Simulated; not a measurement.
# AlBAs2: a trial structure relaxed

Aim: relax a trial structure of AlBAs2 and see where it ends.

Program: an electronic-structure code. Level of theory: DFT PBE, scalar-relativistic, plane waves, PAW. These are calculated values, not measurements.

## Step 1: Starting point

The structure is trigonal, space group P3m1 (No. 156). Conventional cell: a = 3.683 Å, b = 3.683 Å, c = 6.052 Å, α = 90.00°, β = 90.00°, γ = 120.00°. Around Al (site symmetry 3m) lie 4 As at 2.26 to 2.27 Å. B (site symmetry 3m) has 4 As at 2.26 to 2.27 Å as nearest neighbours. Around As (site symmetry 3m) lie 3 Al at 2.26 Å and 1 B at 2.27 Å. As (site symmetry 3m) is surrounded by 3 B at 2.26 Å and 1 Al at 2.27 Å.

Structure file:

```cif
data_structure
_symmetry_space_group_name_H-M 'P 1'
_symmetry_Int_Tables_number 1
_cell_length_a 3.6825
_cell_length_b 3.6825
_cell_length_c 6.0521
_cell_angle_alpha 90.000
_cell_angle_beta 90.000
_cell_angle_gamma 120.000
_cell_volume 71.08
loop_
_atom_site_label
_atom_site_type_symbol
_atom_site_fract_x
_atom_site_fract_y
_atom_site_fract_z
_atom_site_occupancy
Al1 Al 0.66667 0.33333 0.50068 1
B1 B 0.33333 0.66667 0.00068 1
As1 As 0.33333 0.66667 0.37532 1
As2 As 0.66667 0.33333 0.87532 1
```

The start is an ordering of an alloy on its end members' structure types: elements ordered on the sites of the AlAs type, B/Al on Al (P3m1, No. 156).

## Step 2: The guess as it stands, on a coarse mesh

File input.yaml:

```yaml
crystal:
  lattice:
    - [3.68254372, 0.0, 0.0]
    - [-1.84127186, 3.18917641, 0.0]
    - [0.0, 0.0, 6.05214129]
  atoms:
    - { symbol: Al, position: [0.66666667, 0.33333333, 0.500683] }
    - { symbol: B, position: [0.33333333, 0.66666667, 0.000683] }
    - { symbol: As, position: [0.33333333, 0.66666667, 0.37531701] }
    - { symbol: As, position: [0.66666667, 0.33333333, 0.87531701] }
basis:
  ecutwfc: 420
kpoints:
  mp_grid: { grid: [6, 6, 4] }
hamiltonian:
  xc: pbe
scf:
  occupations: { method: gaussian, width: 0.1 }
  lower_state_search: "off"
output:
  forces: true
  stress: true
  eigenvalues: true
```

Started as:

```sh
dft run input.yaml --threads 1 --pin off --max-ram 2560MiB --backend cpu --events-out ev --progress --plain --runs-dir out
```

Standard output, shortened:

```text
Warning: RAYON_NUM_THREADS=1 ignored (pool sized by the plan → 1); use --threads N
[...]
Pseudopotentials: kind: paw
Pseudopotential: Al, paw, valence charge 3, recommended cutoff 420 eV (normal), Al.paw
Pseudopotential: B, paw, valence charge 3, recommended cutoff 420 eV (normal), B.paw
Pseudopotential: As, paw, valence charge 15, recommended cutoff 420 eV (normal), As.paw
Functional definition: PBE
[...]
Crystal: 4 atoms, lattice volume = 71.078 Å³
Basis set: ecut = 420 eV, 1389 PW (Γ), exchange–correlation on 50×50×90 points (8 copies of the dense FFT grid, shifted against one another)
Bands: 22, of which v1, the nominal top of the filled ones, is band 18 counted from 1 (17 counted from 0)
Symmetry: 6 space group operations
Space group: P3m1 (ITA 156), of the structure as read, at distance tolerance 4.1e-5 Å
k-points: 24 of 144 (time reversal used)
[...]
SCF iter   1: F=—  HF=-10404.986891 eV  |F-HF|=—  |Δ(HF+E_count)|=         —  Δρ=1.66e-3  dr2=4.27e-3  ethr=1.77e-3  ⟨swp⟩=5.7  Hψ=2453  notcnv=0
[...]
SCF iter   7: F=-10404.985785 eV  HF=-10404.985785 eV  |F-HF|=9.85e-9  |Δ(HF+E_count)|=   1.85e-7  Δρ=2.84e-6  dr2=6.66e-9  ethr=2.78e-10  ⟨swp⟩=4.9  Hψ=2065  notcnv=0
[...]
SCF converged after 7 iterations
Free energy (F): -10404.985785 eV
[...]
E sigma→0 (E₀):  -10404.985785 eV
Fermi energy:    9.088047 eV
[...]
--- Forces (eV/Å), atoms counted from 1 ---
  atom   1  Al     0.00000000     0.00000000    -0.44805733
  atom   2  B      0.00000000    -0.00000000     0.22027932
  atom   3  As     0.00000000     0.00000000    -3.19964240
  atom   4  As     0.00000000     0.00000000     3.42743099
[...]
--- Stress (GPa, compression-positive) ---
        7.577794       0.000000      -0.000000
        0.000000       7.577794      -0.000000
        0.000000      -0.000000       8.966067
  P = ⅓ Tr σ = 8.0406 GPa (80.406 kbar)
--- Band table (eV; the first three rows and the last of 24) ---
  k-point 0: bands = ["-26.9329", "-26.9329", "-26.9150", "-26.9062", "-26.9062", "-26.3437", "-26.3292", "-26.3292", "-26.2951", "-26.2951", "-4.9958", "-2.9702", "1.3921", "7.0784", "7.0784", "8.2420", "8.6064", "8.6064", "9.7336", "11.5823", "11.5823", "11.7509"]
[...]
```

It took 3.5 s on 1 thread of Intel Xeon Platinum 8259CL at 2.50GHz (Skylake/Cascade Lake), shared host; peak memory 0.42 GiB.

Read-out: pressure 8.0 GPa, largest force 3.43 eV/Å, gap on this mesh 0.97 eV. A guess like this is first relaxed loosely on the coarse mesh.

## Step 3: Coarse relaxation

Changes to input.yaml since step 2:

```diff
@@ -23 +23,6 @@
   eigenvalues: true
+relax:
+  adjacent_minimum: "off"
+  f_tol: 0.04
+  max_steps: 70
+  cell: { stress_tol: 0.4 }
```

Started as:

```sh
dft run input.yaml --threads 1 --pin off --max-ram 2560MiB --backend cpu --events-out ev --progress --plain --runs-dir out
```

Standard output:

```text
Warning: RAYON_NUM_THREADS=1 ignored (pool sized by the plan → 1); use --threads N
Engine: dft, x86_64-unknown-linux-gnu
[... 5 set-up lines as earlier in the session ...]
  parameter kappa = 0.804
  parameter beta = 0.06672455060314922
  exchange = pbe_x(kappa = kappa, mu = beta*pi^2/3)
  correlation = pbe_c(beta = beta)
Crystal: 4 atoms, lattice volume = 71.078 Å³
Basis set: ecut = 420 eV, 1389 PW (Γ), exchange–correlation on 50×50×90 points (8 copies of the dense FFT grid, shifted against one another)
Bands: 22, of which v1, the nominal top of the filled ones, is band 18 counted from 1 (17 counted from 0)
[... 2 set-up lines as earlier in the session ...]
k-points: 24 of 144 (time reversal used)
Non-local potential: Al, projectors of the file, l = 0: 2, l = 1: 2, l = 2: 1
Non-local potential: B, projectors of the file, l = 0: 2, l = 1: 2, l = 2: 1
Non-local potential: As, projectors of the file, l = 0: 2, l = 1: 2, l = 2: 3, l = 3: 1
PAW form: soft (Blöchl's): semilocal exchange-correlation on the pseudo side does not see the compensation charge
PAW one-centre angular grid: Al, 110 points (default); XC on 64 Gauss nodes
PAW one-centre angular grid: B, 110 points (default); XC on 64 Gauss nodes
PAW one-centre angular grid: As, 590 points (default); XC on 64 Gauss nodes
Initial density: superposition of atomic densities (neutral atoms: chi_scale 0, normalization atom), corrected by the library's trained network
Initial wavefunctions: pseudopotential atomic-orbital guess
Functional: x = pbe(κ = 0.804, μ = 0.2195149727645171), c = pbe(β = 0.06672455060314922)
SCF iter   1: F=—  HF=-10404.986891 eV  |F-HF|=—  |Δ(HF+E_count)|=         —  Δρ=1.66e-3  dr2=4.27e-3  ethr=1.77e-3  ⟨swp⟩=5.7  Hψ=2453  notcnv=0
preconditioner: auto → Resta (q_TF=auto, 2.436 Å⁻¹)  ε∞=4.8  [insulator: Δε(μ)=0.957 eV  Ē_g=9.039 eV  σ=0.100 eV  W_gap=1.00  n_scr=22 (ndim 8)  ℏωp=17.6 eV  f_vac=0.012  D(μ)=0.00/eV (n_scr^D=0)  ε∞_Penn≈4.8]
SCF iter   2: F=—  HF=-10404.985789 eV  |F-HF|=—  |Δ(HF+E_count)|=   1.10e-3  Δρ=8.84e-4  dr2=9.66e-4  ethr=1.19e-5  ⟨swp⟩=1.4  Hψ=736  notcnv=0
SCF iter   3: F=—  HF=-10404.985753 eV  |F-HF|=—  |Δ(HF+E_count)|=   3.59e-5  Δρ=2.97e-4  dr2=1.47e-4  ethr=2.68e-6  ⟨swp⟩=2.1  Hψ=660  notcnv=0
SCF iter   4: F=—  HF=-10404.985756 eV  |F-HF|=—  |Δ(HF+E_count)|=   3.02e-6  Δρ=8.98e-5  dr2=1.04e-5  ethr=4.09e-7  ⟨swp⟩=2.9  Hψ=953  notcnv=0
SCF iter   5: F=—  HF=-10404.985784 eV  |F-HF|=—  |Δ(HF+E_count)|=   2.81e-5  Δρ=5.42e-5  dr2=2.58e-6  ethr=2.88e-8  ⟨swp⟩=2.0  Hψ=960  notcnv=0
SCF iter   6: F=—  HF=-10404.985785 eV  |F-HF|=—  |Δ(HF+E_count)|=   1.47e-6  Δρ=1.23e-5  dr2=1.42e-7  ethr=7.18e-9  ⟨swp⟩=2.9  Hψ=948  notcnv=0
SCF iter   7: F=-10404.985785 eV  HF=-10404.985785 eV  |F-HF|=9.85e-9  |Δ(HF+E_count)|=   1.85e-7  Δρ=2.84e-6  dr2=6.67e-9  ethr=2.78e-10  ⟨swp⟩=4.9  Hψ=2065  notcnv=0
SCF 1 converged in 7 iterations: F = -10404.985785 eV  dr2 = 6.67e-9
relax step   1: F+E_penalty+E_count = -10404.98578546 eV  Δ(F+E_penalty+E_count) = +0.000e0 eV  max|allowed force component| = 3.427e0 eV/Å  Δτ_max = 0.0000 Å  P = +8.041 GPa  Ω = 71.078 Å³  (7 SCF iters, dr2 threshold 1.00e-7 eV, accepted)
Crystal: 4 atoms, lattice volume = 72.547 Å³
Basis set: ecut = 420 eV, 1413 PW (Γ), exchange–correlation on 50×50×90 points (8 copies of the dense FFT grid, shifted against one another)
Initial density: handed on by an earlier stage of this run
Initial wavefunctions: those handed on with the density
iter 1 solved again at ethr=3.19e-4 eV; its pass at ethr=3.10e-3 eV (dr2=1.15e-1 eV) is discarded
SCF iter   1: F=—  HF=-10405.571199 eV  |F-HF|=—  |Δ(HF+E_count)|=         —  Δρ=1.30e-2  dr2=1.15e-1  ethr=3.19e-4  ⟨swp⟩=1.0  Hψ=3043  notcnv=0
preconditioner: auto → Resta (q_TF=auto, 2.428 Å⁻¹)  ε∞=4.8  [insulator: Δε(μ)=0.187 eV  Ē_g=8.958 eV  σ=0.100 eV  W_gap=0.81  n_scr=22 (ndim 8)  ℏωp=17.4 eV  f_vac=0.017  D(μ)=0.10/eV (n_scr^D=0)  ε∞_Penn≈4.8]
SCF iter   2: F=—  HF=-10405.550991 eV  |F-HF|=—  |Δ(HF+E_count)|=   2.02e-2  Δρ=6.91e-3  dr2=2.94e-2  ethr=3.19e-4  ⟨swp⟩=2.0  Hψ=684  notcnv=0
SCF iter   3: F=—  HF=-10405.546258 eV  |F-HF|=—  |Δ(HF+E_count)|=   4.73e-3  Δρ=1.54e-3  dr2=2.36e-3  ethr=8.17e-5  ⟨swp⟩=2.1  Hψ=664  notcnv=0
SCF iter   4: F=—  HF=-10405.546179 eV  |F-HF|=—  |Δ(HF+E_count)|=   7.87e-5  Δρ=4.64e-4  dr2=2.63e-4  ethr=6.56e-6  ⟨swp⟩=2.0  Hψ=958  notcnv=0
SCF iter   5: F=—  HF=-10405.546151 eV  |F-HF|=—  |Δ(HF+E_count)|=   2.85e-5  Δρ=2.29e-4  dr2=5.00e-5  ethr=7.30e-7  ⟨swp⟩=2.0  Hψ=961  notcnv=0
SCF iter   6: F=—  HF=-10405.546187 eV  |F-HF|=—  |Δ(HF+E_count)|=   3.63e-5  Δρ=6.66e-5  dr2=4.73e-6  ethr=1.39e-7  ⟨swp⟩=2.0  Hψ=948  notcnv=0
SCF iter   7: F=-10405.546194 eV  HF=-10405.546193 eV  |F-HF|=4.01e-7  |Δ(HF+E_count)|=   6.39e-6  Δρ=1.68e-5  dr2=2.28e-7  ethr=1.11e-9  ⟨swp⟩=4.0  Hψ=2621  notcnv=0
SCF 2 converged in 7 iterations: F = -10405.546194 eV  dr2 = 2.28e-7
relax step   2: F+E_penalty+E_count = -10405.54619375 eV  Δ(F+E_penalty+E_count) = -5.604e-1 eV  max|allowed force component| = 9.358e-1 eV/Å  Δτ_max = 0.1955 Å  P = +2.744 GPa  Ω = 72.547 Å³  energy of the carried Pulay correction = -5.101e-4 eV  (7 SCF iters, dr2 threshold 4.00e-7 eV, accepted)
Crystal: 4 atoms, lattice volume = 73.931 Å³
Basis set: ecut = 420 eV, 1461 PW (Γ), exchange–correlation on 50×50×90 points (8 copies of the dense FFT grid, shifted against one another)
iter 1 solved again at ethr=9.18e-5 eV; its pass at ethr=3.10e-3 eV (dr2=3.31e-2 eV) is discarded
SCF iter   1: F=—  HF=-10405.671762 eV  |F-HF|=—  |Δ(HF+E_count)|=         —  Δρ=4.86e-3  dr2=3.39e-2  ethr=9.18e-5  ⟨swp⟩=1.0  Hψ=3250  notcnv=0
preconditioner: auto → Resta (q_TF=auto, 2.420 Å⁻¹)  ε∞=4.8  [insulator: Δε(μ)=0.151 eV  Ē_g=8.817 eV  σ=0.100 eV  W_gap=0.71  n_scr=22 (ndim 8)  ℏωp=17.3 eV  f_vac=0.011  D(μ)=0.16/eV (n_scr^D=0)  ε∞_Penn≈4.8]
SCF iter   2: F=—  HF=-10405.665465 eV  |F-HF|=—  |Δ(HF+E_count)|=   6.30e-3  Δρ=2.69e-3  dr2=7.67e-3  ethr=9.18e-5  ⟨swp⟩=2.0  Hψ=596  notcnv=0
SCF iter   3: F=—  HF=-10405.663736 eV  |F-HF|=—  |Δ(HF+E_count)|=   1.73e-3  Δρ=5.90e-4  dr2=3.80e-4  ethr=2.13e-5  ⟨swp⟩=2.0  Hψ=663  notcnv=0
SCF iter   4: F=—  HF=-10405.663717 eV  |F-HF|=—  |Δ(HF+E_count)|=   1.88e-5  Δρ=1.68e-4  dr2=2.98e-5  ethr=1.06e-6  ⟨swp⟩=2.0  Hψ=960  notcnv=0
SCF iter   5: F=—  HF=-10405.663707 eV  |F-HF|=—  |Δ(HF+E_count)|=   1.05e-5  Δρ=8.51e-5  dr2=6.74e-6  ethr=8.27e-8  ⟨swp⟩=2.0  Hψ=961  notcnv=0
SCF iter   6: F=—  HF=-10405.663711 eV  |F-HF|=—  |Δ(HF+E_count)|=   4.11e-6  Δρ=2.48e-5  dr2=6.27e-7  ethr=1.87e-8  ⟨swp⟩=2.0  Hψ=900  notcnv=0
SCF iter   7: F=-10405.663712 eV  HF=-10405.663712 eV  |F-HF|=6.47e-8  |Δ(HF+E_count)|=   7.27e-7  Δρ=6.46e-6  dr2=3.79e-8  ethr=1.11e-9  ⟨swp⟩=5.2  Hψ=2378  notcnv=0
SCF 3 converged in 7 iterations: F = -10405.663712 eV  dr2 = 3.79e-8
relax step   3: F+E_penalty+E_count = -10405.66371158 eV  Δ(F+E_penalty+E_count) = -1.175e-1 eV  max|allowed force component| = 4.355e-1 eV/Å  Δτ_max = 0.0525 Å  P = -0.014 GPa  Ω = 73.931 Å³  energy of the carried Pulay correction = -9.810e-4 eV  (7 SCF iters, dr2 threshold 4.00e-7 eV, accepted)
Crystal: 4 atoms, lattice volume = 74.505 Å³
iter 1 solved again at ethr=1.11e-5 eV; its pass at ethr=3.10e-3 eV (dr2=4.00e-3 eV) is discarded
SCF iter   1: F=—  HF=-10405.677458 eV  |F-HF|=—  |Δ(HF+E_count)|=         —  Δρ=1.91e-3  dr2=4.01e-3  ethr=1.11e-5  ⟨swp⟩=1.3  Hψ=2978  notcnv=0
preconditioner: auto → Resta (q_TF=auto, 2.417 Å⁻¹)  ε∞=4.8  [insulator: Δε(μ)=0.253 eV  Ē_g=8.812 eV  σ=0.100 eV  W_gap=0.92  n_scr=22 (ndim 8)  ℏωp=17.2 eV  f_vac=0.013  D(μ)=0.04/eV (n_scr^D=0)  ε∞_Penn≈4.8]
SCF iter   2: F=—  HF=-10405.676706 eV  |F-HF|=—  |Δ(HF+E_count)|=   7.51e-4  Δρ=1.06e-3  dr2=1.37e-3  ethr=1.11e-5  ⟨swp⟩=1.2  Hψ=535  notcnv=0
SCF iter   3: F=—  HF=-10405.676381 eV  |F-HF|=—  |Δ(HF+E_count)|=   3.26e-4  Δρ=2.75e-4  dr2=1.11e-4  ethr=3.82e-6  ⟨swp⟩=2.4  Hψ=773  notcnv=0
SCF iter   4: F=—  HF=-10405.676352 eV  |F-HF|=—  |Δ(HF+E_count)|=   2.89e-5  Δρ=9.62e-5  dr2=9.82e-6  ethr=3.10e-7  ⟨swp⟩=2.0  Hψ=960  notcnv=0
SCF iter   5: F=—  HF=-10405.676352 eV  |F-HF|=—  |Δ(HF+E_count)|=   2.02e-7  Δρ=4.36e-5  dr2=1.80e-6  ethr=2.73e-8  ⟨swp⟩=2.0  Hψ=940  notcnv=0
SCF iter   6: F=-10405.676353 eV  HF=-10405.676353 eV  |F-HF|=1.41e-7  |Δ(HF+E_count)|=   1.34e-6  Δρ=1.10e-5  dr2=1.17e-7  ethr=1.11e-9  ⟨swp⟩=5.2  Hψ=2400  notcnv=0
SCF 4 converged in 6 iterations: F = -10405.676353 eV  dr2 = 1.17e-7
relax step   4: F+E_penalty+E_count = -10405.67635328 eV  Δ(F+E_penalty+E_count) = -1.264e-2 eV  max|allowed force component| = 1.284e-1 eV/Å  Δτ_max = 0.0299 Å  P = -0.124 GPa  Ω = 74.505 Å³  energy of the carried Pulay correction = -1.174e-3 eV  (6 SCF iters, dr2 threshold 4.00e-7 eV, accepted)
Crystal: 4 atoms, lattice volume = 74.397 Å³
Basis set: ecut = 420 eV, 1449 PW (Γ), exchange–correlation on 50×50×90 points (8 copies of the dense FFT grid, shifted against one another)
iter 1 solved again at ethr=7.26e-7 eV; its pass at ethr=3.10e-3 eV (dr2=2.61e-4 eV) is discarded
SCF iter   1: F=—  HF=-10405.677120 eV  |F-HF|=—  |Δ(HF+E_count)|=         —  Δρ=5.04e-4  dr2=2.73e-4  ethr=7.26e-7  ⟨swp⟩=2.4  Hψ=2645  notcnv=0
preconditioner: auto → Resta (q_TF=auto, 2.417 Å⁻¹)  ε∞=4.8  [insulator: Δε(μ)=0.283 eV  Ē_g=8.824 eV  σ=0.100 eV  W_gap=0.95  n_scr=22 (ndim 8)  ℏωp=17.2 eV  f_vac=0.011  D(μ)=0.03/eV (n_scr^D=0)  ε∞_Penn≈4.8]
SCF iter   2: F=—  HF=-10405.677065 eV  |F-HF|=—  |Δ(HF+E_count)|=   5.54e-5  Δρ=2.22e-4  dr2=3.19e-5  ethr=7.26e-7  ⟨swp⟩=2.0  Hψ=629  notcnv=0
SCF iter   3: F=—  HF=-10405.677060 eV  |F-HF|=—  |Δ(HF+E_count)|=   4.45e-6  Δρ=7.02e-5  dr2=3.95e-6  ethr=8.87e-8  ⟨swp⟩=2.2  Hψ=666  notcnv=0
SCF iter   4: F=—  HF=-10405.677060 eV  |F-HF|=—  |Δ(HF+E_count)|=   4.50e-8  Δρ=1.65e-5  dr2=3.23e-7  ethr=1.11e-9  ⟨swp⟩=3.2  Hψ=2410  notcnv=0
SCF iter   5: F=-10405.677060 eV  HF=-10405.677060 eV  |F-HF|=4.64e-8  |Δ(HF+E_count)|=   1.27e-7  Δρ=7.79e-6  dr2=6.12e-8  ethr=8.97e-10  ⟨swp⟩=5.0  Hψ=2333  notcnv=0
SCF 5 converged in 5 iterations: F = -10405.677060 eV  dr2 = 6.12e-8
relax step   5: F+E_penalty+E_count = -10405.67706004 eV  Δ(F+E_penalty+E_count) = -7.068e-4 eV  max|allowed force component| = 1.737e-2 eV/Å  Δτ_max = 0.0059 Å  P = -0.012 GPa  Ω = 74.397 Å³  energy of the carried Pulay correction = -1.138e-3 eV  (5 SCF iters, dr2 threshold 4.00e-7 eV, accepted)
Initial wavefunctions: pseudopotential atomic-orbital guess (no wavefunctions were taken with the density)
iter 1 solved again at ethr=3.86e-8 eV; its pass at ethr=3.10e-3 eV (dr2=1.39e-5 eV) is discarded
SCF iter   1: F=—  HF=-10405.678563 eV  |F-HF|=—  |Δ(HF+E_count)|=         —  Δρ=7.40e-5  dr2=5.03e-7  ethr=3.86e-8  ⟨swp⟩=3.0  Hψ=3669  notcnv=0
preconditioner: auto → Resta (q_TF=auto, 2.417 Å⁻¹)  ε∞=4.8  [insulator: Δε(μ)=0.283 eV  Ē_g=8.823 eV  σ=0.100 eV  W_gap=0.95  n_scr=22 (ndim 8)  ℏωp=17.2 eV  f_vac=0.011  D(μ)=0.03/eV (n_scr^D=0)  ε∞_Penn≈4.8]
SCF iter   2: F=—  HF=-10405.678570 eV  |F-HF|=—  |Δ(HF+E_count)|=   6.52e-6  Δρ=4.05e-5  dr2=1.95e-7  ethr=1.40e-9  ⟨swp⟩=2.0  Hψ=960  notcnv=0
SCF iter   3: F=—  HF=-10405.678573 eV  |F-HF|=—  |Δ(HF+E_count)|=   3.15e-6  Δρ=1.26e-5  dr2=2.50e-8  ethr=5.41e-10  ⟨swp⟩=2.0  Hψ=720  notcnv=0
SCF iter   4: F=-10405.678573 eV  HF=-10405.678573 eV  |F-HF|=5.62e-9  |Δ(HF+E_count)|=   2.67e-7  Δρ=1.52e-6  dr2=1.77e-9  ethr=7.11e-12  ⟨swp⟩=3.1  Hψ=2168  notcnv=0
SCF 6 converged in 4 iterations: F = -10405.678573 eV  dr2 = 1.77e-9
relax step   6: F+E_penalty+E_count = -10405.67857313 eV  Δ(F+E_penalty+E_count) = -1.513e-3 eV  max|allowed force component| = 1.800e-2 eV/Å  Δτ_max = 0.0000 Å  P = +0.014 GPa  Ω = 74.397 Å³  stress off target by 1.49e-2 GPa  SCF on the basis re-selected at this cell (its energy is not comparable with the rows above)  (4 SCF iters)
basis re-selected at this cell: Δ(F+E_penalty+E_count) = -1.513e-3 eV, ΔP = +0.026 GPa vs the last step (what re-selecting the basis moved, of the pressure what is left beyond the Pulay correction that the steps carried, after the strain that the cell walked since its last selection, with what the two solves' SCF thresholds leave and, on support functions, any second-order correction that the steps lacked; it is no measure of the basis error at this ecutwfc). This SCF's stress stands 1.49e-2 GPa from its target on what of the cell is left free (relax.cell.stress_tol is 4.00e-1 GPa) and its largest allowed force component is 1.80e-2 eV/Å (relax.f_tol is 4.00e-2 eV/Å): within both
SCF converged after 4 iterations
Free energy (F): -10405.678573 eV
Harris-Foulkes:  -10405.678573 eV  (|F-HF|=5.62e-9)
Internal energy: -10405.678424 eV  (E = F + TS)
E sigma→0 (E₀):  -10405.678499 eV
Entropy (-TS):   -0.000149 eV (-0.037 meV/atom)
Fermi energy:    8.697297 eV
--- Per-component energies (eV) ---
  E_band       = -502.012992
  E_kinetic    = 274.220076
  E_local      = -3999.339020  (includes V_loc(G=0)·N_el)
  E_nonlocal   = -1317.594539
  E_hartree    = 2154.859011
  E_xc         = -228.876219
  E_vxc        = -223.887660  (∫ρ·V_xc dr)
  E_paw        = -4218.139239  (= ΣΔE_a)
  E_vpaw       = 454.871001  (= ΣTr[D̂ρ^β])
  E_aug_tail   = 0.000012  (compensation charges beyond the density's cutoff)
  E_ewald      = -3070.808506
  E_smearing   = -0.000149  (= −TS)
  E_closure    = -0.000000  (closes the sum)
  Σ components = -10405.678573   (vs F -10405.678573, Δ=0.00e0)
--- Forces (eV/Å), atoms counted from 1 ---
  atom   1  Al     0.00000000    -0.00000000     0.00153396
  atom   2  B      0.00000000     0.00000000     0.01799907
  atom   3  As     0.00000000    -0.00000000    -0.01428264
  atom   4  As     0.00000000    -0.00000000    -0.00524805
  max |Σ_I F_I| component: 2.33e-6 eV/Å
--- Stress (GPa, compression-positive) ---
        0.014905       0.000000      -0.000000
        0.000000       0.014905      -0.000000
       -0.000000      -0.000000       0.012018
  P = ⅓ Tr σ = 0.0139 GPa (0.139 kbar)
--- Band table (eV; the first three rows and the last of 24) ---
  k-point 0: bands = ["-27.6138", "-27.6138", "-27.6012", "-27.5967", "-27.5967", "-26.6546", "-26.6347", "-26.6347", "-26.5980", "-26.5980", "-5.3481", "-3.2822", "0.9088", "6.4468", "6.4468", "7.5903", "8.5455", "8.5455", "8.8285", "10.5130", "11.1818", "11.1818"]
  k-point 1: bands = ["-27.6138", "-27.6138", "-27.6012", "-27.5967", "-27.5967", "-26.6546", "-26.6347", "-26.6347", "-26.5980", "-26.5980", "-5.2088", "-3.6488", "1.6799", "5.9517", "6.5101", "6.5101", "8.3757", "8.3757", "9.0886", "11.3611", "11.3611", "11.4070"]
  k-point 2: bands = ["-27.6138", "-27.6138", "-27.6012", "-27.5967", "-27.5967", "-26.6546", "-26.6347", "-26.6347", "-26.5980", "-26.5980", "-5.0013", "-4.0450", "3.0187", "4.1868", "6.5824", "6.5824", "8.2070", "8.2070", "9.1992", "11.3764", "11.5625", "11.5625"]
  k-point 23: bands = ["-27.6122", "-27.6110", "-27.5988", "-27.5976", "-27.5976", "-26.6523", "-26.6357", "-26.6354", "-26.5960", "-26.5957", "-2.7228", "-2.6801", "0.7551", "2.2394", "3.1612", "4.2405", "5.4991", "6.4833", "10.2424", "10.6328", "11.8084", "13.1289"]
--- Relaxed structure (5 steps of the walk, 5 accepted, 1 SCFs on fresh bases) ---
  F+E_penalty+E_count = -10405.67857313 eV   max|allowed force component| = 1.800e-2 eV/Å   (the final SCF, on the basis selected at the relaxed cell)
  cell:  # Å, volume = 74.3971 Å³
    - [3.7000143414373294, 0.0, -2.1687304041346796e-33]
    - [-1.8500071707186647, 3.204306414051477, 1.492355401004868e-32]
    - [-3.56423815383652e-33, 2.6262807449321726e-32, 6.275071676431843]
  atoms:
    - { symbol: Al, position: [0.6666666666666666, 0.33333333333333326, 0.5040094561839557] }
    - { symbol: B, position: [0.3333333333333333, 0.6666666666666665, 0.0064034650776891595] }
    - { symbol: As, position: [0.3333333333333333, 0.6666666666666665, 0.3407708869964039] }
    - { symbol: As, position: [0.6666666666666666, 0.33333333333333326, 0.9008162117419513] }
```

Wall time 25 s (1 thread of Intel Xeon Platinum 8259CL at 2.50GHz (Skylake/Cascade Lake), shared host); peak memory 0.44 GiB.

The steps of the relaxation:

```csv
step,E - E(step 1) (eV/cell),largest force component (eV/Å),pressure (GPa),volume (Å³)
1,0.0000,3.4274,8.04,71.08
2,-0.5604,0.9358,2.74,72.55
3,-0.6779,0.4355,-0.01,73.93
4,-0.6906,0.1284,-0.12,74.51
5,-0.6913,0.0174,-0.01,74.40
6,-0.6928,0.0180,0.01,74.40
```

Step 1 is the start. Step 6 repeats the geometry before it on a plane-wave basis chosen anew for that cell, so its energy need not be comparable with the rows above.

|  | before | after | change |
| --- | --- | --- | --- |
| a (Å) | 3.683 | 3.700 | +0.5 % |
| b (Å) | 3.683 | 3.700 | +0.5 % |
| c (Å) | 6.052 | 6.275 | +3.7 % |
| volume (Å³/atom) | 17.77 | 18.60 | +4.7 % |
| shortest distance (Å) | 2.257 | 2.098 | -7.1 % |
| space group (0.01 Å) | P3m1 | P3m1 | same |

The run keeps the 6 symmetry operations of the start, so it could not have lowered the symmetry.

(Part 1 of 2 ends here.)
